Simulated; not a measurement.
# TlGaSe2 (I-III-VI2 or I-V-VI2 ordering on rocksalt lattice): optics runs under varied settings, part 2 of 2

Aim: run 4 optics inputs for TlGaSe2 (I-III-VI2 or I-V-VI2 ordering on rocksalt lattice) as typed, and read from each log whether it ends well.

Plane waves, PAW; the settings change from run to run, as each input shows; no spin-orbit coupling unless a run is so named. The steps go on from the part before.

## Step 5: Run 4

input.yaml reads:

```yaml
crystal:
  lattice:
    - [4.1665586268, 0.0, 0.0]
    - [0.0, 4.1665586268, 0.0]
    - [0.0, 0.0, 5.5918678079]
  atoms:
    - { symbol: Tl, position: [0.0, 0.0, 0.0] }
    - { symbol: Se, position: [0.0, 0.0, 0.5] }
    - { symbol: Ga, position: [0.5, 0.5, 0.5] }
    - { symbol: Se, position: [0.5, 0.5, 0.0] }
kpoints:
  mp_grid: { grid: [4, 4, 2] }
hamiltonian:
  xc: pbesol
scf:
  occupations: { method: fermi_dirac, width: 0.02 }
output:
  optics:
    e_range: [2, 30]
    de: 0.05
    sigma: 0.03
    scissors: 0
    scheme: gaussian
    drude_damping: 0.2
    bands: scf
```

Command:

```console
dft run input.yaml --threads 4 --pin off --max-ram 3686MiB --backend cpu --events-out ev --progress --plain --runs-dir out
```

The log of the run:

```text
Warning: RAYON_NUM_THREADS=4 ignored (pool sized by the plan → 4); use --threads N
Engine: dft, aarch64-unknown-linux-gnu
Pseudopotentials: kind: paw
Pseudopotential: Tl, paw, valence charge 13, recommended cutoff 420 eV (normal), Tl.paw
Pseudopotential: Se, paw, valence charge 16, recommended cutoff 420 eV (normal), Se.paw
Pseudopotential: Ga, paw, valence charge 13, recommended cutoff 420 eV (normal), Ga.paw
Functional definition: PBEsol
  exchange = pbesol_x
  correlation = pbesol_c
Crystal: 4 atoms, lattice volume = 97.076 Å³
Basis set: ecut = 420 eV, 1867 PW (Γ)
Bands: 35, of which v1, the nominal top of the filled ones, is band 29 counted from 1 (28 counted from 0)
Symmetry: 16 space group operations
Space group: P4/mmm (ITA 123), of the structure as read, at distance tolerance 4.6e-5 Å
k-points: 12 of 32
Non-local potential: Tl, projectors of the file, l = 0: 2, l = 1: 2, l = 2: 2, l = 3: 1
Non-local potential: Se, projectors of the file, l = 0: 2, l = 1: 2, l = 2: 3, l = 3: 1
Non-local potential: Ga, projectors of the file, l = 0: 2, l = 1: 2, l = 2: 3, l = 3: 1
PAW form: soft (Blöchl's): semilocal exchange-correlation on the pseudo side does not see the compensation charge
PAW frozen core: Tl, regenerated for the run's functional, and the local potential with it (the file was generated under x = pbe(κ = 0.804, μ = 0.2195149727645171), c = pbe(β = 0.06672455060314922))
PAW frozen core: Se, regenerated for the run's functional, and the local potential with it (the file was generated under x = pbe(κ = 0.804, μ = 0.2195149727645171), c = pbe(β = 0.06672455060314922))
PAW frozen core: Ga, regenerated for the run's functional, and the local potential with it (the file was generated under x = pbe(κ = 0.804, μ = 0.2195149727645171), c = pbe(β = 0.06672455060314922))
PAW one-centre angular grid: Tl, 590 points (default); XC on 64 Gauss nodes
PAW one-centre angular grid: Se, 590 points (default); XC on 64 Gauss nodes
PAW one-centre angular grid: Ga, 590 points (default); XC on 64 Gauss nodes
Initial density: superposition of atomic densities (neutral atoms: chi_scale 0, normalization atom), corrected by the library's trained network
Initial wavefunctions: pseudopotential atomic-orbital guess
Functional: x = pbesol(κ = 0.804, μ = 0.12345679012345678), c = pbesol(β = 0.046)
SCF iter   1: F=—  HF=-25888.287748 eV  |F-HF|=—  |Δ(HF+E_count)|=         —  Δρ=6.21e-3  dr2=3.67e-2  ethr=1.77e-3  ⟨swp⟩=6.8  Hψ=1657  notcnv=0  defer=1
preconditioner: auto → Resta (q_TF=auto, 2.504 Å⁻¹)  ε∞=4.1  [insulator: Δε(μ)=0.212 eV  Ē_g=13.161 eV  σ=0.020 eV  W_gap=0.99  n_scr=28 (ndim 8)  ℏωp=23.2 eV  f_vac=0.016  D(μ)=0.05/eV (n_scr^D=0)  ε∞_Penn≈4.1]
SCF iter   2: F=—  HF=-25888.276749 eV  |F-HF|=—  |Δ(HF+E_count)|=   1.10e-2  Δρ=3.26e-3  dr2=1.08e-2  ethr=6.33e-5  ⟨swp⟩=2.0  Hψ=585  notcnv=0  defer=13
SCF iter   3: F=—  HF=-25888.272572 eV  |F-HF|=—  |Δ(HF+E_count)|=   4.18e-3  Δρ=5.08e-4  dr2=3.38e-4  ethr=1.87e-5  ⟨swp⟩=2.0  Hψ=639  notcnv=0  defer=13
SCF iter   4: F=—  HF=-25888.272343 eV  |F-HF|=—  |Δ(HF+E_count)|=   2.28e-4  Δρ=2.41e-4  dr2=4.89e-5  ethr=5.83e-7  ⟨swp⟩=2.0  Hψ=732  notcnv=0  defer=13
SCF iter   5: F=—  HF=-25888.272339 eV  |F-HF|=—  |Δ(HF+E_count)|=   3.99e-6  Δρ=8.05e-5  dr2=7.83e-6  ethr=8.43e-8  ⟨swp⟩=2.0  Hψ=528  notcnv=0  defer=13
SCF iter   6: F=—  HF=-25888.272339 eV  |F-HF|=—  |Δ(HF+E_count)|=   4.22e-8  Δρ=3.33e-5  dr2=1.41e-6  ethr=1.35e-8  ⟨swp⟩=2.0  Hψ=720  notcnv=0  defer=13
SCF iter   7: F=—  HF=-25888.272337 eV  |F-HF|=—  |Δ(HF+E_count)|=   2.24e-6  Δρ=9.65e-6  dr2=7.04e-8  ethr=2.43e-9  ⟨swp⟩=2.0  Hψ=719  notcnv=0  defer=13
SCF iter   8: F=—  HF=-25888.272337 eV  |F-HF|=—  |Δ(HF+E_count)|=   8.06e-8  Δρ=2.60e-6  dr2=9.29e-9  ethr=1.21e-10  ⟨swp⟩=2.0  Hψ=756  notcnv=0  defer=13
SCF iter   9: F=—  HF=-25888.272337 eV  |F-HF|=—  |Δ(HF+E_count)|=   4.82e-9  Δρ=8.02e-7  dr2=6.02e-10  ethr=1.60e-11  ⟨swp⟩=2.0  Hψ=756  notcnv=0  defer=13
SCF iter  10: F=—  HF=-25888.272337 eV  |F-HF|=—  |Δ(HF+E_count)|=  2.58e-10  Δρ=1.99e-7  dr2=3.06e-11  ethr=1.04e-12  ⟨swp⟩=2.0  Hψ=756  notcnv=0  defer=13
SCF iter  11: F=-25888.272337 eV  HF=-25888.272337 eV  |F-HF|=3.64e-12  |Δ(HF+E_count)|=  4.00e-11  Δρ=5.04e-8  dr2=2.12e-12  ethr=1.00e-12  ⟨swp⟩=6.9  Hψ=1303  notcnv=0
SCF 1 converged in 11 iterations: F = -25888.272337 eV  dr2 = 2.12e-12
Optics k sum: 0 of 12 k-points
[...]
SCF converged after 11 iterations
Free energy (F): -25888.272337 eV
Harris-Foulkes:  -25888.272337 eV  (|F-HF|=3.64e-12)
Internal energy: -25888.272106 eV  (E = F + TS)
E sigma→0 (E₀):  -25888.272222 eV
Entropy (-TS):   -0.000231 eV (-0.058 meV/atom)
Fermi energy:    9.219069 eV
--- Per-component energies (eV) ---
  E_band       = -796.133126
  E_kinetic    = 685.794667
  E_local      = -7529.132483  (includes V_loc(G=0)·N_el)
  E_nonlocal   = -440.869498
  E_hartree    = 3566.115028
  E_xc         = -502.662968
  E_vxc        = -394.708765  (∫ρ·V_xc dr)
  E_paw        = -15702.876053  (= ΣΔE_a)
  E_vpaw       = -249.445826  (= ΣTr[D̂ρ^β])
  E_aug_tail   = -0.001283  (compensation charges beyond the density's cutoff)
  E_ewald      = -5967.557659
  E_core_change = 2.918144  (= ΣΔE_core)
  E_smearing   = -0.000231  (= −TS)
  E_closure    = 0.000000  (closes the sum)
  Σ components = -25888.272337   (vs F -25888.272337, Δ=0.00e0)
--- Band table (eV; the first three rows and the last of 12) ---
  k-point 0: bands = ["-38.8194", "-38.7807", "-38.7807", "-38.7279", "-38.6943", "-38.6943", "-38.6734", "-38.6724", "-38.5988", "-38.5965", "-6.0915", "-6.0125", "-6.0094", "-5.9903", "-5.9903", "-5.0073", "-4.1082", "-2.2861", "-2.2515", "-2.2515", "-2.2293", "-1.5406", "3.6132", "4.2311", "5.5243", "5.7076", "5.7076", "6.8756", "7.4966", "7.4966", "12.8203", "14.7972", "14.7972", "15.9619", "15.9619"]
  k-point 1: bands = ["-38.8193", "-38.7807", "-38.7807", "-38.7278", "-38.6943", "-38.6943", "-38.6734", "-38.6724", "-38.5988", "-38.5965", "-6.0474", "-6.0125", "-6.0093", "-5.9910", "-5.9910", "-4.5043", "-4.2488", "-2.4375", "-2.2857", "-2.2639", "-2.2639", "-2.2293", "3.1918", "3.3467", "6.4837", "6.4837", "6.6172", "6.6172", "8.6606", "9.0316", "12.5173", "13.2647", "13.4869", "14.3120", "14.4482"]
  k-point 2: bands = ["-38.8194", "-38.7807", "-38.7807", "-38.7278", "-38.6943", "-38.6943", "-38.6735", "-38.6723", "-38.5988", "-38.5964", "-6.0776", "-6.0152", "-6.0076", "-5.9930", "-5.9900", "-4.7411", "-4.0200", "-2.2949", "-2.2825", "-2.2529", "-2.2490", "-1.7084", "2.9662", "4.0218", "4.0502", "6.2473", "6.3779", "7.2611", "7.7506", "9.0870", "12.4309", "12.9239", "13.5306", "14.6657", "14.7733"]
  k-point 11: bands = ["-38.8193", "-38.7807", "-38.7807", "-38.7278", "-38.6943", "-38.6943", "-38.6735", "-38.6722", "-38.5988", "-38.5962", "-6.0919", "-6.0143", "-5.9953", "-5.9953", "-5.9914", "-4.2591", "-3.5873", "-2.5170", "-2.3093", "-2.3093", "-2.0984", "-1.4406", "2.6255", "3.0285", "4.7219", "4.7219", "4.9034", "4.9034", "9.3028", "9.8607", "11.9898", "13.0062", "14.8173", "14.8173", "14.8234"]
```

Wall time 20 s (4 threads of Arm Neoverse V2, shared host); peak memory 0.78 GiB.

From the head of optics.tsv:

```
# eps2_relative_error = 0.0205
# drude_weight_relative_error = 0.0500
# drude_damping_ev = 2e-1
# drude_plasma_energy_squared_ev2(xx yy zz xy xz yz) = 26.642027 26.642027 53.273971 -0.000000 0.000000 0.000000
# drude_plasma_energy_ev(xx yy zz) = 5.161592 5.161592 7.298902
# f_sum_n_eff(xx yy zz) = 14.419079 14.419079 15.171731 of n_electrons = 58.000000
# n_bands = 35
# valid_up_to_ev = 3.840635
```

The dielectric function from optics.tsv (yy equals xx), one row in 3 (narrow peaks fall between the rows), cut at 3.8 eV, above which the bands summed leave lines out:

```
E (eV)  ε₂ xx  ε₂ zz  ε₁ xx   ε₁ zz
  2.00  16.72  23.28   9.03    8.08
  2.15  20.59  37.21   6.22    2.24
  2.30  21.23  35.83   2.56  -12.01
  2.45  18.72  24.43  -2.25  -18.39
  2.60  15.50  15.04  -1.18  -18.06
  2.75  14.09  11.44  -1.74  -12.87
  2.90  13.48  11.72  -0.34  -10.37
  3.05  13.70   9.27  -0.46  -10.67
  3.20  13.63   7.83  -0.31   -8.50
  3.35  14.23   7.24  -1.17   -6.90
  3.50  14.49   7.07  -2.57   -5.87
  3.65  13.25   7.10  -4.17   -5.34
  3.80  11.64   6.79  -4.64   -5.09
```

Tallest peaks of ε₂ in the range shown (mean of the periodic axes): 26.1 at 2.15 eV, 26.8 at 2.25 eV, 12.9 at 2.90 eV. The bands are partly filled, so the low end hangs on the mesh and the damping.

## Step 6: How the runs ended

What follows sums up all 2 parts.

| run | settings | ended | result | fault | time |
| --- | --- | --- | --- | --- | --- |
| 1 | PBEsol, 4×4×2, gaussian width 0.4 eV, scissors 0 eV | ended, no usable result |  | the energy step is wider than the whole range | 13 s |
| 2 | LDA, 1×1×1, gaussian width 0.15 eV, scissors 0 eV | ended, no usable result |  | the mesh is a single k point | 6.2 s |
| 3 | PBE, 4×4×2, fermi-dirac width 0.25 eV, scissors 0 eV | converged | tallest peak of ε₂: none; ε₂ is largest at the low end of the range (40.9 at 0.50 eV) (complete to 1.6 eV) (the range starts at 0.5 eV, above the onset) |  | 17 s |
| 4 | PBEsol, 4×4×2, gaussian width 0.03 eV, scissors 0 eV | converged | tallest peak of ε₂: 26.8 at 2.25 eV (complete to 3.8 eV) (the range starts at 2.0 eV, above the onset) (peaks narrower than the grid or mesh resolves) |  | 20 s |

In words: 2 ended, no usable result, 2 converged. These numbers test the settings; they aren't properties of the solid.
